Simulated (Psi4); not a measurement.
**InSiH5 (SMILES [SiH3][InH2]) at M06-HF/def2-QZVP (density fitting, core potential)**

What is the energy change on altering one bond length of InSiH5 at M06-HF/def2-QZVP (density fitting, core potential)? 

The calculation is run with Psi4 1.11.

2 further runs of the same task are left out: 2 that didn't finish.

## (1) The structure to begin with

InSiH5 has 7 atoms, charge 0, and is taken as a singlet. SMILES: `[SiH3][InH2]`. The coordinates come from a PBE0-D4/def2-TZVP relaxation.

Bond lengths: Si1–In2 2.575 Å, Si1–H3 1.488 Å, Si1–H4 1.491 Å, Si1–H5 1.491 Å, In2–H6 1.729 Å, In2–H7 1.730 Å. Angles: Si1–In2–H6 122.1°, Si1–In2–H7 119.9°, In2–Si1–H3 113.2°, In2–Si1–H4 110.5°, In2–Si1–H5 110.1°, H6–In2–H7 118.0°, H3–Si1–H4 107.8°, H3–Si1–H5 107.7°, H4–Si1–H5 107.3°.

## (2) Energy and one-electron properties at M06-HF/def2-QZVP (density fitting, core potential)

The input, input.json:

```json
{
  "schema_name": "qcschema_input",
  "schema_version": 1,
  "molecule": {
    "schema_name": "qcschema_molecule",
    "schema_version": 2,
    "symbols": ["Si", "In", "H", "H", "H", "H", "H"],
    "geometry": [-1.2606363, -1.21225931, -1.21339314, 1.56998446, 1.5828346, 1.58831481, -4.00603041, -0.70127736, -0.87607703, -0.81636169, -3.93686644, -0.65365627, -0.63872743, -0.80407847, -3.93063034, 0.33844995, 3.89680424, 3.53756731, 4.81332141, 1.1750317, 1.54787467],
    "molecular_charge": 0,
    "molecular_multiplicity": 1
  },
  "driver": "energy",
  "model": {
    "method": "m06-hf",
    "basis": "def2-QZVP"
  },
  "keywords": {
    "scf_properties": ["WIBERG_LOWDIN_INDICES", "LOWDIN_CHARGES", "MULTIPOLE(3)", "NO_OCCUPATIONS"]
  }
}
```

On the command line:

```
$ psi4 --qcschema input.json -n 1 --memory 1600MB
```

stdout:

```text
Psi4 1.11 release

   => Loading Basis Set <=

    Name: DEF2-QZVP
    Role: ORBITAL
    Keyword: BASIS

    !!!  WARNING: ECP capability is in beta. Please check occupations closely.  !!!

         ---------------------------------------------------------
                                   SCF
                              RKS Reference
                        1 Threads,   1525 MiB Core
         ---------------------------------------------------------

  ==> Geometry <==

    Molecular point group: c1
    Full point group: C1

    Geometry (in Bohr), charge = 0, multiplicity = 1:

       Center              X                  Y                   Z               Mass
    ------------   -----------------  -----------------  -----------------  -----------------
         SI          -2.239657893836    -2.209996803915    -2.215142300808    27.976926534650
         IN           0.590962866164     0.585097106085     0.586565649192   114.903878776000
         H           -4.985052003836    -1.699014853915    -1.877826190808     1.007825032230
         H           -1.795383283836    -4.934603933915    -1.655405430808     1.007825032230
         H           -1.617749023836    -1.801815963915    -4.932379500808     1.007825032230
         H           -0.640571643836     2.899066746085     2.535818149192     1.007825032230
         H            3.834299816164     0.177294206085     0.546125509192     1.007825032230

  Running in c1 symmetry.

  Rotational constants: A =      1.64382  B =      0.09555  C =      0.09321 [cm^-1]
  Rotational constants: A =  49280.62020  B =   2864.64412  C =   2794.22650 [MHz]
  Nuclear repulsion =  103.451878257371419

  Charge       = 0
  Multiplicity = 1
  Electrons    = 40
  Nalpha       = 20
  Nbeta        = 20

  ==> Algorithm <==

  SCF Algorithm Type is DF.
  DIIS enabled.
  MOM disabled.
  Fractional occupation disabled.
  Guess Type is SAD.
  Energy threshold   = 1.00e-06
  Density threshold  = 1.00e-06
  Integral threshold = 1.00e-12

  ==> Primary Basis <==

  Basis Set: DEF2-QZVP
    Blend: DEF2-QZVP
    Number of shells: 94
    Number of basis functions: 302
    Number of Cartesian functions: 365
    Spherical Harmonics?: true
    Max angular momentum: 4

  Core potential: DEF2-QZVP
    Number of shells: 4
    Number of ECP primitives: 18
    Number of ECP core electrons: 28
    Max angular momentum: 3

  ==> DFT Potential <==

   => LibXC <=

    Version 7.1.2

   => Composite Functional: M06-HF <=

    Deriv               =              1
    GGA                 =           TRUE
    Meta                =           TRUE

    Exchange Hybrid     =           TRUE
    MP2 Hybrid          =          FALSE

   => Exchange Functionals <=

    1.0000   XC_HYB_MGGA_X_M06_HF

   => Exact (HF) Exchange <=

    1.0000               HF

   => Correlation Functionals <=

    1.0000   XC_MGGA_C_M06_HF

   => LibXC Density Thresholds  <==

    XC_MGGA_C_M06_HF:  1.00E-12
    XC_HYB_MGGA_X_M06_HF:  1.00E-15

   => Molecular Quadrature <=

    Radial Scheme          =       TREUTLER
    Pruning Scheme         =           NONE
    Nuclear Scheme         =       TREUTLER

    Blocking Scheme        =         OCTREE
    BS radius alpha        =              1
    Pruning alpha          =              1
    Radial Points          =             75
    Spherical Points       =            302
    Total Points           =         153447
    Total Blocks           =           1202
    Max Points             =            256
    Max Functions          =            287
    Weights Tolerance      =       1.00E-15

   => Loading Basis Set <=

    Name: (DEF2-QZVP AUX)
    Role: JKFIT
    Keyword: DF_BASIS_SCF

  ==> Integral Setup <==

  DFHelper Memory: AOs need 0.295 GiB; user supplied 0.295 GiB.
  SCF_SUBTYPE=INCORE selected. In-core MEM_DF algorithm will be used.
  Using in-core AOs.

  ==> MemDFJK: Density-Fitted J/K Matrices <==

    J tasked:                   Yes
    K tasked:                   Yes
    wK tasked:                   No
    Memory [MiB]:               302
    Algorithm:                 Core
    Schwarz Cutoff:           1E-12
    Mask sparsity (%):       8.7145
    Fitting Condition:        1E-10

   => Auxiliary Basis Set <=

  Basis Set: (DEF2-QZVP AUX)
    Blend: DEF2-UNIVERSAL-JKFIT
    Number of shells: 114
    Number of basis functions: 436
    Number of Cartesian functions: 564
    Spherical Harmonics?: true
    Max angular momentum: 5

  Cached 33.4% of DFT collocation blocks in 0.758 [GiB].

  Minimum eigenvalue in the overlap matrix is 1.5433556610E-04.
  Reciprocal condition number of the overlap matrix is 2.0251500206E-05.
    Using symmetric orthogonalization.

  ==> Pre-Iterations <==

  SCF Guess: Superposition of Atomic Densities via on-the-fly atomic UHF (no occupation information).

   -------------------------
    Irrep   Nso     Nmo
   -------------------------
     A        302     302
   -------------------------
    Total     302     302
   -------------------------

  ==> Iterations <==

                           Total Energy        Delta E     RMS |[F,P]|

   @DF-RKS iter SAD:  -481.13820882440569   -4.81138e+02   0.00000e+00
   @DF-RKS iter   1:  -482.25590104857594   -1.11769e+00   1.96143e-03 DIIS/ADIIS
   @DF-RKS iter   2:  -482.35362535997086   -9.77243e-02   9.96836e-04 DIIS/ADIIS
   @DF-RKS iter   3:  -482.37554761357410   -2.19223e-02   1.49041e-04 DIIS/ADIIS
   @DF-RKS iter   4:  -482.37649940082224   -9.51787e-04   8.54991e-05 DIIS
   @DF-RKS iter   5:  -482.37680507495332   -3.05674e-04   6.87495e-05 DIIS
   @DF-RKS iter   6:  -482.37698467442328   -1.79599e-04   4.83046e-05 DIIS
   @DF-RKS iter   7:  -482.37708444578647   -9.97714e-05   1.48615e-05 DIIS
   @DF-RKS iter   8:  -482.37708816448054   -3.71869e-06   4.37362e-06 DIIS
   @DF-RKS iter   9:  -482.37708867377108   -5.09291e-07   1.77519e-06 DIIS
   @DF-RKS iter  10:  -482.37708875889859   -8.51275e-08   6.74430e-07 DIIS
  Energy and wave function converged.

  ==> Post-Iterations <==

   Electrons on quadrature grid:
      Ntotal   =   39.9999967633 ; deviation = -3.237e-06

    Orbital Energies [Eh]
    ---------------------

    Doubly Occupied:

       1A    -68.028815     2A     -5.766039     3A     -5.194538
       4A     -4.107738     5A     -4.107376     6A     -4.107293
       7A     -3.514372     8A     -3.508956     9A     -3.508920
      10A     -1.030300    11A     -1.024272    12A     -1.023474
      13A     -1.022556    14A     -1.019871    15A     -0.699043
      16A     -0.548331    17A     -0.478882    18A     -0.477777
      19A     -0.405495    20A     -0.361488

    Virtual:

      21A     -0.033878    22A      0.014839    23A      0.026564
      24A      0.036791    25A      0.046845    26A      0.064988
      27A      0.068353    28A      0.079345    29A      0.086188
      30A      0.118178    31A      0.129690    32A      0.132048
      33A      0.144935    34A      0.146871    35A      0.155246
      36A      0.173473    37A      0.223811    38A      0.232597
      39A      0.254815    40A      0.255987    41A      0.259801
      42A      0.284264    43A      0.289489    44A      0.290787
      45A      0.299458    46A      0.310482    47A      0.321209
      48A      0.349389    49A      0.381962    50A      0.388487
      51A      0.401438    52A      0.422150    53A      0.449651
      54A      0.460119    55A      0.483631    56A      0.488056
      57A      0.515942    58A      0.546292    59A      0.553077
      60A      0.567084    61A      0.577856    62A      0.582016
      63A      0.593504    64A      0.611787    65A      0.623042
      66A      0.651862    67A      0.659423    68A      0.662907
      69A      0.719732    70A      0.721736    71A      0.725518
      72A      0.734691    73A      0.737474    74A      0.776036
      75A      0.777665    76A      0.796844    77A      0.811191
      78A      0.812521    79A      0.825708    80A      0.860480
      81A      0.921751    82A      0.946419    83A      0.955227
      84A      0.958178    85A      0.960517    86A      0.984882
      87A      0.991745    88A      1.006019    89A      1.021718
      90A      1.030240    91A      1.048484    92A      1.059021
      93A      1.100424    94A      1.181082    95A      1.214799
      96A      1.220718    97A      1.235021    98A      1.245089
      99A      1.256174   100A      1.261077   101A      1.275106
     102A      1.286628   103A      1.313932   104A      1.320356
     105A      1.327236   106A      1.341816   107A      1.346894
     108A      1.398251   109A      1.406612   110A      1.409467
     111A      1.438072   112A      1.481334   113A      1.517690
     114A      1.525512   115A      1.528964   116A      1.538977
     117A      1.558527   118A      1.604062   119A      1.604286
     120A      1.610653   121A      1.632409   122A      1.654651
     123A      1.676709   124A      1.723313   125A      1.751938
     126A      1.777751   127A      1.849385   128A      1.856167
     129A      1.882340   130A      1.893165   131A      1.926226
     132A      1.939307   133A      1.948382   134A      1.958182
     135A      1.974706   136A      2.029288   137A      2.035696
     138A      2.046562   139A      2.049699   140A      2.074449
     141A      2.096005   142A      2.126140   143A      2.133129
     144A      2.156662   145A      2.184299   146A      2.187246
     147A      2.215079   148A      2.217919   149A      2.235939
     150A      2.249238   151A      2.258534   152A      2.277589
     153A      2.294357   154A      2.300361   155A      2.363936
     156A      2.371261   157A      2.400124   158A      2.411913
     159A      2.434767   160A      2.452806   161A      2.480148
     162A      2.502349   163A      2.511284   164A      2.526091
     165A      2.535923   166A      2.571148   167A      2.590418
     168A      2.591299   169A      2.650592   170A      2.670134
     171A      2.689476   172A      2.695101   173A      2.709306
     174A      2.717277   175A      2.728816   176A      2.779863
     177A      2.876790   178A      3.000611   179A      3.011369
     180A      3.040991   181A      3.098781   182A      3.124195
     183A      3.140831   184A      3.150649   185A      3.163325
     186A      3.171431   187A      3.176604   188A      3.179738
     189A      3.230363   190A      3.232053   191A      3.293140
     192A      3.368899   193A      3.383012   194A      3.395011
     195A      3.518415   196A      3.612341   197A      3.631496
     198A      3.669250   199A      4.667683   200A      4.817374
     201A      4.869300   202A      5.090908   203A      5.105994
     204A      5.106593   205A      5.115500   206A      5.123254
     207A      5.150648   208A      5.155172   209A      5.156790
     210A      5.161015   211A      5.206383   212A      5.238989
     213A      5.271205   214A      5.276291   215A      5.318240
     216A      5.401693   217A      5.422014   218A      5.423814
     219A      5.446420   220A      5.458480   221A      5.470400
     222A      5.478771   223A      5.490197   224A      5.503491
     225A      5.554117   226A      5.572715   227A      5.592792
     228A      5.626645   229A      5.644580   230A      5.759918
     231A      5.835152   232A      5.861344   233A      5.917619
     234A      6.013643   235A      6.026048   236A      6.492608
     237A      6.499572   238A      6.502231   239A      6.517270
     240A      6.553331   241A      6.573799   242A      6.630612
     243A      6.767321   244A      6.806331   245A      6.813807
     246A      6.845769   247A      6.856554   248A      6.859997
     249A      6.874693   250A      6.902838   251A      6.906040
     252A      6.929575   253A      7.012420   254A      7.023035
     255A      7.053791   256A      7.075712   257A      7.109144
     258A      7.113518   259A      7.189875   260A      7.202194
     261A      7.206705   262A      7.232764   263A      7.250081
     264A      7.254717   265A      7.282230   266A      7.286917
     267A      7.292556   268A      7.370034   269A      7.405297
     270A      7.419859   271A      7.693403   272A      7.721294
     273A      8.473756   274A      8.476235   275A      8.497000
     276A      8.578473   277A      8.598713   278A      8.633138
     279A      8.656205   280A      8.690368   281A      8.781519
     282A      8.887661   283A      8.952001   284A      9.044723
     285A      9.078369   286A      9.175228   287A      9.234831
     288A      9.264088   289A     10.238679   290A     10.363461
     291A     10.382750   292A     11.992016   293A     12.454696
     294A     12.474261   295A     12.913607   296A     16.454255
     297A     38.523000   298A     38.557820   299A     38.570102
     300A     57.638675   301A     77.678440   302A    313.912817

    Final Occupation by Irrep:
              A
    DOCC [    20 ]
    NA   [    20 ]
    NB   [    20 ]

  @DF-RKS Final Energy:  -482.37708875889859

   => Energetics <=

    Nuclear Repulsion Energy =            103.4518782573714191
    One-Electron Energy =                -945.1670157805972394
    Two-Electron Energy =                 360.7079680207858132
    DFT Exchange-Correlation Energy =      -1.3699192564585392
    Empirical Dispersion Energy =           0.0000000000000000
    VV10 Nonlocal Energy =                  0.0000000000000000
    Total Energy =                       -482.3770887588985943

Computation Completed

Properties will be evaluated at   0.000000,   0.000000,   0.000000 [a0]

Properties computed using the SCF density matrix

 Multipole Moments:

 ------------------------------------------------------------------------------------
     Multipole            Electronic (a.u.)      Nuclear  (a.u.)        Total (a.u.)
 ------------------------------------------------------------------------------------

 L = 1.  Multiply by 2.5417464519 to convert [e a0] to [Debye]
 Dipole X            :         24.0969110          -24.1494465           -0.0525355
 Dipole Y            :         23.9852535          -24.0119898           -0.0267363
 Dipole Z            :         24.0549806          -24.0777810           -0.0228005
 Magnitude           :                                                    0.0632034

 L = 2.  Multiply by 1.3450342976 to convert [e a0^2] to [Debye ang]
 Quadrupole XX       :       -156.7603742          123.3623677          -33.3980065
 Quadrupole XY       :        -95.5697499           95.6229070            0.0531571
 Quadrupole XZ       :        -98.0296313           97.5177983           -0.5118330
 Quadrupole YY       :       -145.6056004          114.4858428          -31.1197576
 Quadrupole YZ       :       -106.3069890          103.4383546           -2.8686343
 Quadrupole ZZ       :       -143.8122173          113.2448129          -30.5674044
 Traceless XX        :         -8.0343102            6.3313599           -1.7029504
 Traceless YY        :          3.1204636           -2.5451650            0.5752986
 Traceless ZZ        :          4.9138467           -3.7861949            1.1276518

 L = 3.  Multiply by 0.7117614979 to convert [e a0^3] to [Debye ang^2]
 Octupole XXX        :        267.1340085         -230.7405886           36.3934199
 Octupole XXY        :        225.3011184         -209.9532239           15.3478944
 Octupole XXZ        :        221.3193927         -207.0968017           14.2225911
 Octupole XYY        :        235.2737944         -217.5166055           17.7571889
 Octupole XYZ        :        199.9886052         -198.5248266            1.4637786
 Octupole XZZ        :        231.5406524         -214.4168047           17.1238477
 Octupole YYY        :        297.8017513         -253.4493335           44.3524178
 Octupole YYZ        :        198.8487688         -187.6621204           11.1866484
 Octupole YZZ        :        204.1605368         -192.2444429           11.9160939
 Octupole ZZZ        :        309.2082550         -262.6189490           46.5893060

 ------------------------------------------------------------------------------------

 Multipole Moments:

 ------------------------------------------------------------------------------------
     Multipole            Electronic (a.u.)      Nuclear  (a.u.)        Total (a.u.)
 ------------------------------------------------------------------------------------

 L = 1.  Multiply by 2.5417464519 to convert [e a0] to [Debye]
 Dipole X            :         24.0969110          -24.1494465           -0.0525355
 Dipole Y            :         23.9852535          -24.0119898           -0.0267363
 Dipole Z            :         24.0549806          -24.0777810           -0.0228005
 Magnitude           :                                                    0.0632034

 ------------------------------------------------------------------------------------
  Lowdin Charges: (a.u.)
   Center  Symbol    Alpha    Beta     Spin     Total
       1    SI     6.83444  6.83444  0.00000  0.33111
       2    IN    10.35404 10.35404  0.00000  0.29191
       3     H     0.55216  0.55216  0.00000 -0.10431
       4     H     0.55012  0.55012  0.00000 -0.10024
       5     H     0.55016  0.55016  0.00000 -0.10033
       6     H     0.57990  0.57990  0.00000 -0.15979
       7     H     0.57918  0.57918  0.00000 -0.15835

  Total alpha = 20.00000, Total beta = 20.00000, Total charge = -0.00000

  Wiberg Bond Indices using Orthogonal Lowdin Orbitals:

  Irrep: 1 Size: 7 x 7

                 1                   2                   3                   4                   5

    1     0.00000000000000     1.24261174645398     0.96009351252208     0.95434088667657     0.95373027543343
    2     1.24261174645398     0.00000000000000     0.11479270205672     0.12255790653169     0.12382476583483
    3     0.96009351252208     0.11479270205672     0.00000000000000     0.05494887996192     0.05502777489589
    4     0.95434088667657     0.12255790653169     0.05494887996192     0.00000000000000     0.05514968762475
    5     0.95373027543343     0.12382476583483     0.05502777489589     0.05514968762475     0.00000000000000
    6     0.06474680163923     1.07694429768587     0.00158926995349     0.00297452128288     0.00283561083577
    7     0.06807885531094     1.07354370888870     0.00387683159494     0.00175463700992     0.00179936960084

                 6                   7

    1     0.06474680163923     0.06807885531094
    2     1.07694429768587     1.07354370888870
    3     0.00158926995349     0.00387683159494
    4     0.00297452128288     0.00175463700992
    5     0.00283561083577     0.00179936960084
    6     0.00000000000000     0.03316723735633
    7     0.03316723735633     0.00000000000000

  Atomic Valences:

 #  #
 Irrep: 1
      1:    4.243602078036233
      2:    3.754275127451796
      3:    1.190328970985040
      4:    1.191726519087740
      5:    1.192367484225511
      6:    1.182257738753574
      7:    1.182220639761673

  Natural Orbital Occupations:

  Total Occupations:
  HONO-2 :   18  A    2.000
  HONO-1 :   19  A    2.000
  HONO-0 :   20  A    2.000
  LUNO+0 :   21  A    0.000
  LUNO+1 :   22  A    0.000
  LUNO+2 :   23  A    0.000
  LUNO+3 :   24  A    0.000

	total time  =         50 seconds =       0.83 minutes

    Psi4 run time: 0:00:50.09
```

The result, in JSON:

```text
{
 "driver": "energy",
 "model": {
  "method": "m06-hf",
  "basis": "def2-QZVP"
 },
 "success": true,
 "return_result": -482.3770887588986,
 "properties": {
  "calcinfo_nbasis": 302,
  "calcinfo_nmo": 302,
  "calcinfo_nalpha": 20,
  "calcinfo_nbeta": 20,
  "calcinfo_natom": 7,
  "nuclear_repulsion_energy": 103.45187825737142,
  "return_energy": -482.3770887588986,
  "scf_one_electron_energy": -945.1670157805972,
  "scf_two_electron_energy": 360.7079680207858,
  "scf_xc_energy": -1.3699192564585392,
  "scf_dipole_moment": [-0.0525354582226889, -0.026736311337476337, -0.022800460418217483],
  "scf_total_energy": -482.3770887588986,
  "scf_iterations": 10
 }
}
```

Run time: 52 s. Hardware: 1 thread of Intel Xeon Platinum 8488C (Sapphire Rapids), shared host; peak memory 1.3 GiB.

Atomic charges (e):

```tsv
atom	Löwdin
Si1	+0.331
In2	+0.292
H3	-0.104
H4	-0.100
H5	-0.100
H6	-0.160
H7	-0.158
```

(Part 1 of 2 ends here.)
